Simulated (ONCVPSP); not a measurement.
**Pseudopotential generation for F: ONCV, PBE**

Task: generate the file, and judge it by its errors in other configurations, its logarithmic derivatives, its ghosts and its cutoff.

Method: ONCVPSP 4.0.1.1 (patched build), PBE, scalar-relativistic.

## (1) The design

Typed settings, in words:

| Property | Result |
| --- | --- |
| element | fluorine (F, Z = 9) |
| type | optimised norm-conserving Vanderbilt (ONCV) |
| frozen core | [He] |
| valence charge | 7 |
| reference configuration | 2s2 2p5 |
| partial waves | 2s: rc 0.65 bohr, ncon 3, nbas 6, qcut 11.5 1/bohr, 3 projectors, debl 0.8 Ha; 2p: rc 1.75 bohr, ncon 3, nbas 6, qcut 9.2 1/bohr, 2 projectors, debl 3.8 Ha; d scattering state at 0.24 Ha: rc 1.35 bohr, ncon 4, nbas 7, qcut 6.2 1/bohr, 3 projectors, debl 0.3 Ha |
| local potential | polynomial inside 0.65 bohr (lpopt 5, dvloc0 0 Ha) |
| core correction | polynomial model core, fcfact 0.7 |

## (2) Generating the potential

F.dat reads:

```
# ATOM AND REFERENCE CONFIGURATION
# atsym  z   nc   nv     iexc    psfile
  F 9.00    1    2        4      upf
#
#   n    l    f
    1    0    2.00
    2    0    2.00
    2    1    5.00
#
# PSEUDOPOTENTIAL AND OPTIMIZATION
# lmax
    2
#
#   l,   rc,      ep,       ncon, nbas, qcut
    0    0.65    0.00    3    6   11.50
    1    1.75    0.00    3    6    9.20
    2    1.35    0.24    4    7    6.20
#
# LOCAL POTENTIAL
# lloc, lpopt,  rc(5),   dvloc0
    4    5    0.65    0.00
#
# VANDERBILT-KLEINMAN-BYLANDER PROJECTORs
# l, nproj, debl
    0    3    0.80
    1    2    3.80
    2    3    0.30
#
# MODEL CORE CHARGE
# icmod, fcfact, rcfact
    1    0.70    0.00
#
# LOG DERIVATIVE ANALYSIS
# epsh1, epsh2, depsh
   -3.00    5.00    0.02
#
# OUTPUT GRID
# rlmax, drl
    6.00    0.01
#
# TEST CONFIGURATIONS
# ncnf
    4
# nvcnf
#   n    l    f
    2
    2    0    2.00
    2    1    4.00
#
    2
    2    0    2.00
    2    1    3.00
#
    2
    2    0    2.00
    2    1    2.00
#
    2
    2    0    2.00
    2    1    1.00
#
```

On the command line:

```
$ oncvpsp.x < F.dat > F.out
```

Output in F.out (without the consistency checks and plot data):

```text
ONCVPSP  (Optimized Norm-Conservinng Vanderbilt PSeudopotential)
scalar-relativistic version 4.0.1.1, modified

#   n    l    f        energy (Ha)
    1    0    2.00    -2.4378532E+01
    2    0    2.00    -1.0987895E+00
    2    1    5.00    -4.0834358E-01

Reference configufation results
  iterations    20
  all-electron total energy (Ha)   -9.97443626D+01

Begin loop to  construct optimized pseudo wave functions
and semi-local pseudopoentials for all angular momenta

WARNING wellstate: negative energy specified for n= 3 l=  0
WARNING scattering state with energy  0.25000000
WARNING will be used for the first projector

   Wellstate for l =  0  n =  3
     eigenvalue =   0.2500
     asymptotic potential =   0.7500
     half-point radius =  4.6950

   Wellstate for l =  0  n =  4
     eigenvalue =   1.0500
     asymptotic potential =   1.5500
     half-point radius =  4.6280

Calculating optimized projector #   1

 for l=   0

    Fraction of norm inside rc  0.221520
    Optimizing pswf for qcut=  11.50 a_B^-1,  ecut=  66.15 Ha
    Residual kinetic energy error=  1.93D-04 Ha

    Energy error per electron        Cutoff
         Ha          eV             Ha
         0.01000     0.27211       40.32
         0.00100     0.02721       56.07
         0.00010     0.00272       76.78
         0.00001     0.00027      198.01

Calculating optimized projector #   2

 for l=   0

    Fraction of norm inside rc  0.024648
    Optimizing pswf for qcut=  11.50 a_B^-1,  ecut=  66.15 Ha
    Residual kinetic energy error=  3.63D-05 Ha

    Energy error per electron        Cutoff
         Ha          eV             Ha
         0.01000     0.27211       21.97
         0.00100     0.02721       42.35
         0.00010     0.00272       57.76
         0.00001     0.00027      196.60

Calculating optimized projector #   3

 for l=   0

    Fraction of norm inside rc  0.024568
    Optimizing pswf for qcut=  11.50 a_B^-1,  ecut=  66.15 Ha
    Residual kinetic energy error=  4.55D-05 Ha

    Energy error per electron        Cutoff
         Ha          eV             Ha
         0.01000     0.27211       23.36
         0.00100     0.02721       43.19
         0.00010     0.00272       58.67
         0.00001     0.00027      266.71

   Wellstate for l =  1  n =  5
     eigenvalue =   3.3917
     asymptotic potential =   3.8917
     half-point radius =  3.6540

Calculating optimized projector #   1

 for l=   1

    Fraction of norm inside rc  0.861225
    Optimizing pswf for qcut=   9.19 a_B^-1,  ecut=  42.21 Ha
    Residual kinetic energy error=  1.04D-07 Ha

    Energy error per electron        Cutoff
         Ha          eV             Ha
         0.01000     0.27211       20.06
         0.00100     0.02721       25.33
         0.00010     0.00272       29.58
         0.00001     0.00027       33.02

Calculating optimized projector #   2

 for l=   1

    Fraction of norm inside rc  0.155430
    Optimizing pswf for qcut=   9.19 a_B^-1,  ecut=  42.21 Ha
    Residual kinetic energy error=  5.50D-07 Ha

    Energy error per electron        Cutoff
         Ha          eV             Ha
         0.01000     0.27211       23.11
         0.00100     0.02721       29.31
         0.00010     0.00272       34.08
         0.00001     0.00027       37.78

   Wellstate for l =  2  n =  3
     eigenvalue =   0.2400
     asymptotic potential =   0.7400
     half-point radius =  9.4702

   Wellstate for l =  2  n =  4
     eigenvalue =   0.5400
     asymptotic potential =   1.0400
     half-point radius =  8.8921

   Wellstate for l =  2  n =  5
     eigenvalue =   0.8400
     asymptotic potential =   1.3400
     half-point radius =  9.1242

Calculating optimized projector #   1

 for l=   2

    Fraction of norm inside rc  0.001489
    Optimizing pswf for qcut=   6.19 a_B^-1,  ecut=  19.18 Ha
    Residual kinetic energy error=  3.55D-06 Ha

    Energy error per electron        Cutoff
         Ha          eV             Ha
         0.01000     0.27211        0.70
         0.00100     0.02721        2.20
         0.00010     0.00272        7.88
         0.00001     0.00027       15.65

Calculating optimized projector #   2

 for l=   2

    Fraction of norm inside rc  0.006800
    Optimizing pswf for qcut=   6.19 a_B^-1,  ecut=  19.18 Ha
    Residual kinetic energy error=  1.77D-05 Ha

    Energy error per electron        Cutoff
         Ha          eV             Ha
         0.01000     0.27211        1.72
         0.00100     0.02721        6.11
         0.00010     0.00272       13.73
         0.00001     0.00027       20.91

Calculating optimized projector #   3

 for l=   2

    Fraction of norm inside rc  0.013772
    Optimizing pswf for qcut=   6.19 a_B^-1,  ecut=  19.18 Ha
    Residual kinetic energy error=  5.09D-05 Ha

    Energy error per electron        Cutoff
         Ha          eV             Ha
         0.01000     0.27211        2.91
         0.00100     0.02721        8.95
         0.00010     0.00272       16.89
         0.00001     0.00027       26.98

Construct Vanderbilt / Kleinmman-Bylander projectors

B matrix Hermiticity error, ll=   0
   1   2    5.5470E-05
   1   3   -9.2163E-05
   2   3    1.2282E-05

  Orthonormal projector coefficients -2.9023E+02  1.8171E+01  4.3479E+00

B matrix Hermiticity error, ll=   1
   1   2    1.0917E-04

  Orthonormal projector coefficients -3.0719E+00 -1.6987E+00

B matrix Hermiticity error, ll=   2
   1   2    7.5493E-08
   1   3   -2.3601E-07
   2   3    2.7535E-07

  Orthonormal projector coefficients -8.6969E+01 -2.0965E+01 -3.1816E+00

Model core correction analysis
  based on d2Exc/dn_idn_j

d2excae - all-electron derivatives

   -5.404004D-02   -4.550198D-02
   -4.555482D-02   -4.296528D-02

d2excps - pseudofunction derivatives with no core correction

   -5.232972D-02   -4.694527D-02
   -4.699722D-02   -4.264206D-02

rms 2nd derivative error    1.341013E-03

Polynomial model core charge

d2excps - pseudofunction derivatives with core correction

   -5.155477D-02   -4.653869D-02
   -4.659046D-02   -4.248654D-02

rms 2nd derivative error    1.462281E-03

Pseudoatom total energy  -23.463067

Diagnostic tests using Vanderbilt-Kleinman-Bylander pseudopotentials
  1 or more projectors used as specified by nproj input data

   l    rcore       rmatch      e in        delta e   norm test  slope test

   0   0.6518857   0.6716784  -1.0987895  -0.0000114   1.0000498   0.9999589
   0   0.6518857   0.6716784   0.2500000   0.0002841   1.0002069   1.0002069
   0   0.6518857   0.6716784   1.0500000   0.0004194   1.0002284   1.0002284

   1   1.7596904   1.8131184  -0.4083436  -0.0000028   1.0000317   1.0000337
   1   1.7596904   1.8131184   3.3916564   0.0000035   1.0000601   1.0000601

   2   1.3524621   1.3935258   0.2400000   0.0000105   1.0000327   1.0000327
   2   1.3524621   1.3935258   0.5400000   0.0000133   1.0000401   1.0000401
   2   1.3524621   1.3935258   0.8400000   0.0000165   1.0000484   1.0000484

 Testing for bound ghosts
   n   l    E NL Schr. Eq   E Basis Diag.   E Cutoff

       0                      -19.486343    437.91  WARNING - GHOST(-)
   1   0       -1.098801       -0.924852    437.91

   2   1       -0.408346       -0.407850     49.98

       2                      -22.932859    186.26  WARNING - GHOST(-)

 Testing for highly-localized positive-energy ghosts
       l    <radius>/rc     E Basis Diag.   E Cutoff

       0        0.883382       68.335930    437.91  WARNING - GHOST(+)

Test configuration 0

   n   l     f        eae           eps        diff
   1   0  2.0000  -24.37853201
   2   0  2.0000   -1.09878951   -1.09880094   -1.14D-05
   2   1  5.0000   -0.40834358   -0.40834639   -2.81D-06

    Total energies and differences
      AE_ref= -9.97443626D+01  AE_tst= -9.97443626D+01  dif=  0.00D+00
      PS_ref= -2.34630673D+01  PS_tst= -2.34630673D+01  dif=  1.46D-13
      PSP excitation error= -1.46D-13

Test configuration 1

   n   l     f        eae           eps        diff
   1   0  2.0000  -25.14104769
   2   0  2.0000   -1.74146106   -1.74031827    1.14D-03
   2   1  4.0000   -1.04032161   -1.03148083    8.84D-03

    Total energies and differences
      AE_ref= -9.97443626D+01  AE_tst= -9.90317940D+01  dif=  7.13D-01
      PS_ref= -2.34630673D+01  PS_tst= -2.27537850D+01  dif=  7.09D-01
      PSP excitation error=  3.29D-03

Test configuration 2

   n   l     f        eae           eps        diff
   1   0  2.0000  -26.10145694
   2   0  2.0000   -2.49865894   -2.48779221    1.09D-02
   2   1  3.0000   -1.80083139   -1.76574723    3.51D-02

    Total energies and differences
      AE_ref= -9.97443626D+01  AE_tst= -9.76211871D+01  dif=  2.12D+00
      PS_ref= -2.34630673D+01  PS_tst= -2.13632685D+01  dif=  2.10D+00
      PSP excitation error=  2.34D-02

Test configuration 3

   n   l     f        eae           eps        diff
   1   0  2.0000  -27.24451375
   2   0  2.0000   -3.35182559   -3.31736111    3.45D-02
   2   1  2.0000   -2.67390524   -2.58702634    8.69D-02

    Total energies and differences
      AE_ref= -9.97443626D+01  AE_tst= -9.53928083D+01  dif=  4.35D+00
      PS_ref= -2.34630673D+01  PS_tst= -1.91933459D+01  dif=  4.27D+00
      PSP excitation error=  8.18D-02

Test configuration 4

   n   l     f        eae           eps        diff
   1   0  2.0000  -28.56075320
   2   0  2.0000   -4.28883443   -4.21206373    7.68D-02
   2   1  1.0000   -3.64869436   -3.47737668    1.71D-01

    Total energies and differences
      AE_ref= -9.97443626D+01  AE_tst= -9.22396581D+01  dif=  7.50D+00
      PS_ref= -2.34630673D+01  PS_tst= -1.61661918D+01  dif=  7.30D+00
      PSP excitation error=  2.08D-01
```

Run time: 6.4 s. Hardware: 1 thread of AMD EPYC 7R43, shared host.

The projector energies used in the s channel were -1.099, 0.250, 1.050 Ha; the program set a typed value aside.

All-electron and pseudo partial waves u(r) = r·R(r), from the program's wave files:

| r (bohr) | 2s AE | 2s PS |
| --- | --- | --- |
| 0.088 | -0.4512 | 0.0818 |
| 0.175 | -0.2686 | 0.1902 |
| 0.262 | 0.0759 | 0.3378 |
| 0.350 | 0.4107 | 0.5168 |
| 0.438 | 0.6740 | 0.7005 |
| 0.525 | 0.8544 | 0.8567 |
| 0.612 | 0.9636 | 0.9635 |
| 0.700 | 1.0158 | 1.0158 |
| 0.788 | 1.0245 | 1.0244 |
| 0.875 | 1.0028 | 1.0027 |
| 0.962 | 0.9609 | 0.9609 |
| 1.050 | 0.9058 | 0.9058 |
| 1.138 | 0.8436 | 0.8436 |
| 1.225 | 0.7791 | 0.7791 |
| 1.312 | 0.7144 | 0.7144 |
| 1.400 | 0.6506 | 0.6505 |
| 1.487 | 0.5903 | 0.5903 |
| 1.575 | 0.5329 | 0.5329 |
| 1.662 | 0.4801 | 0.4801 |
| 1.750 | 0.4308 | 0.4308 |
| 1.838 | 0.3858 | 0.3858 |
| 1.925 | 0.3452 | 0.3452 |
| 2.012 | 0.3084 | 0.3084 |
| 2.100 | 0.2748 | 0.2748 |
| 2.188 | 0.2445 | 0.2445 |
| 2.275 | 0.2177 | 0.2177 |

Densities times 4π (e/bohr³); a dash where the program caps the true core:

| r (bohr) | pseudo valence | true core | model core |
| --- | --- | --- | --- |
| 0.088 | 2.502 | – | 144.7 |
| 0.262 | 8.828 | 55.91 | 48.34 |
| 0.438 | 15.1 | 3.011 | 3.011 |
| 0.612 | 15.42 | 0.1809 | 0.1809 |
| 0.788 | 11.21 | 0.01109 | 0.01109 |
| 0.962 | 6.756 | 0.0007256 | 0.0007256 |
| 1.138 | 3.709 | 4.777e-05 | 4.777e-05 |
| 1.312 | 2.032 | 3.335e-06 | 3.335e-06 |
| 1.487 | 1.146 | 2.575e-07 | 2.575e-07 |
| 1.662 | 0.6673 | 0 | 0 |
| 1.838 | 0.3952 | 0 | 0 |
| 2.012 | 0.2388 | 0 | 0 |
| 2.188 | 0.1454 | 0 | 0 |

## (3) The configuration tests of the same run

The tests as a table, with energies relative to 2s2 2p5.

| valence configuration | charge | ΔE all-electron (eV) | error AE − PS (meV) |
| --- | --- | --- | --- |
| 2s2 2p4 | +1 | 19.390 | +90 |
| 2s2 2p3 | +2 | 57.775 | +637 |
| 2s2 2p2 | +3 | 118.411 | +2226 |
| 2s2 2p1 | +4 | 204.218 | +5660 |

## (4) Logarithmic derivatives

Taken from the files of the generation run. The phase is arctan(r·R′/R) of the radial function R, unwrapped, with energies in Ha. A pole is an energy at which the radial function vanishes at the test radius. The pseudo phase is shifted by a multiple of π to meet the all-electron one at the reference energy. Levels narrower than the energy grid can be missing from the poles. The last column is the largest difference on the grid between −0.5 and +0.5 Ha.

```tsv
channel	radius (bohr)	reference (Ha)	poles AE	poles PS	window around the reference with phases within 0.05 rad (Ha)	largest difference near zero (rad)
s	0.66	-1.10	none	none	the whole range	0.000
p	1.78	-0.41	-0.09, 4.74	-0.09, 4.74	the whole range	0.000
d	1.37	0.24	none	none	the whole range	0.000
```

Phases (rad) along the scan:

| E (Ha) | p AE | p PS | d AE | d PS |
| --- | --- | --- | --- | --- |
| -2.98 | 1.264 | 1.263 | 1.234 | 1.234 |
| -2.54 | 1.225 | 1.225 | 1.210 | 1.210 |
| -2.10 | 1.169 | 1.169 | 1.180 | 1.180 |
| -1.66 | 1.074 | 1.074 | 1.143 | 1.143 |
| -1.22 | 0.865 | 0.864 | 1.096 | 1.096 |
| -0.78 | 0.062 | 0.062 | 1.035 | 1.035 |
| -0.34 | -1.301 | -1.301 | 0.951 | 0.951 |
| 0.10 | -1.692 | -1.692 | 0.832 | 0.832 |
| 0.54 | -1.926 | -1.926 | 0.652 | 0.652 |
| 0.98 | -2.244 | -2.245 | 0.375 | 0.375 |
| 1.42 | -2.919 | -2.921 | -0.021 | -0.021 |
| 1.86 | -3.799 | -3.800 | -0.459 | -0.459 |
| 2.30 | -4.228 | -4.228 | -0.808 | -0.808 |
| 2.74 | -4.420 | -4.420 | -1.042 | -1.042 |
| 3.18 | -4.526 | -4.526 | -1.196 | -1.196 |
| 3.62 | -4.596 | -4.596 | -1.302 | -1.302 |
| 4.06 | -4.649 | -4.649 | -1.380 | -1.380 |
| 4.50 | -4.691 | -4.691 | -1.441 | -1.441 |
| 4.94 | -4.730 | -4.730 | -1.490 | -1.490 |

## (5) Plane-wave cutoff and ghosts

From the same output: the cutoffs (Ha) at which the residual kinetic energy of the hardest occupied pseudo-wave falls to 1 and 0.1 mHa per electron are 56 Ha and 77 Ha.

The program's own ghost test: GHOST(-) flagged for s at -530.3 eV, d at -624.0 eV; GHOST(+) flagged for s at 1859.5 eV.

Cutoff (Ha) at which the first wave of each channel reaches a given error (Ha per electron):

| error | s | p | d |
| --- | --- | --- | --- |
| 1.0e-02 | 40.3 | 20.1 | 0.7 |
| 3.2e-03 | 48.6 | 22.8 | 1.0 |
| 1.0e-03 | 56.1 | 25.3 | 2.2 |
| 3.2e-04 | 63.1 | 27.6 | 4.6 |
| 1.0e-04 | 76.8 | 29.6 | 7.9 |
| 3.2e-05 | 160.5 | 31.5 | 11.8 |
| 1.0e-05 | 198.0 | 33.0 | 15.6 |

## (6) Results

| quantity | value |
| --- | --- |
| cutoffs for 1 and 0.1 mHa per electron, occupied waves | 56 Ha and 77 Ha |
| bound ghosts | s at -530.25 eV, d at -624.03 eV |
| GHOST(+) flags | s at 1860 eV |
| largest test error (AE − PS) | +5660 meV, for 2s2 2p1 |
| largest phase difference near zero energy, channels read | 0.000 rad |
| rms error of d²Exc/dn², without and with the model core | 1.34 and 1.46 mHa |
| projector energies reset by the program | s: -1.099, 0.250, 1.050 Ha |

In words: It has a bound ghost (s, d), a state that the atom doesn't have, and that rules the file out. The worst unpolarised test, 2s2 2p1, is off by 5660 meV on 204.2 eV; by total energies transferability rates as poor. That test lies far up in energy; among those under 40 eV, nearer to bonding, the largest error is 90 meV. By its cutoff, 56 Ha for the looser tolerance, it is hard. At the looser tolerance the 2s wave is the slowest; 2p needs 25 Ha. Near zero energy the phases of the channels with partial waves agree within 0.001 rad. The program also flags highly localised states, GHOST(+) (s). All of this concerns the isolated atom, not yet a solid.
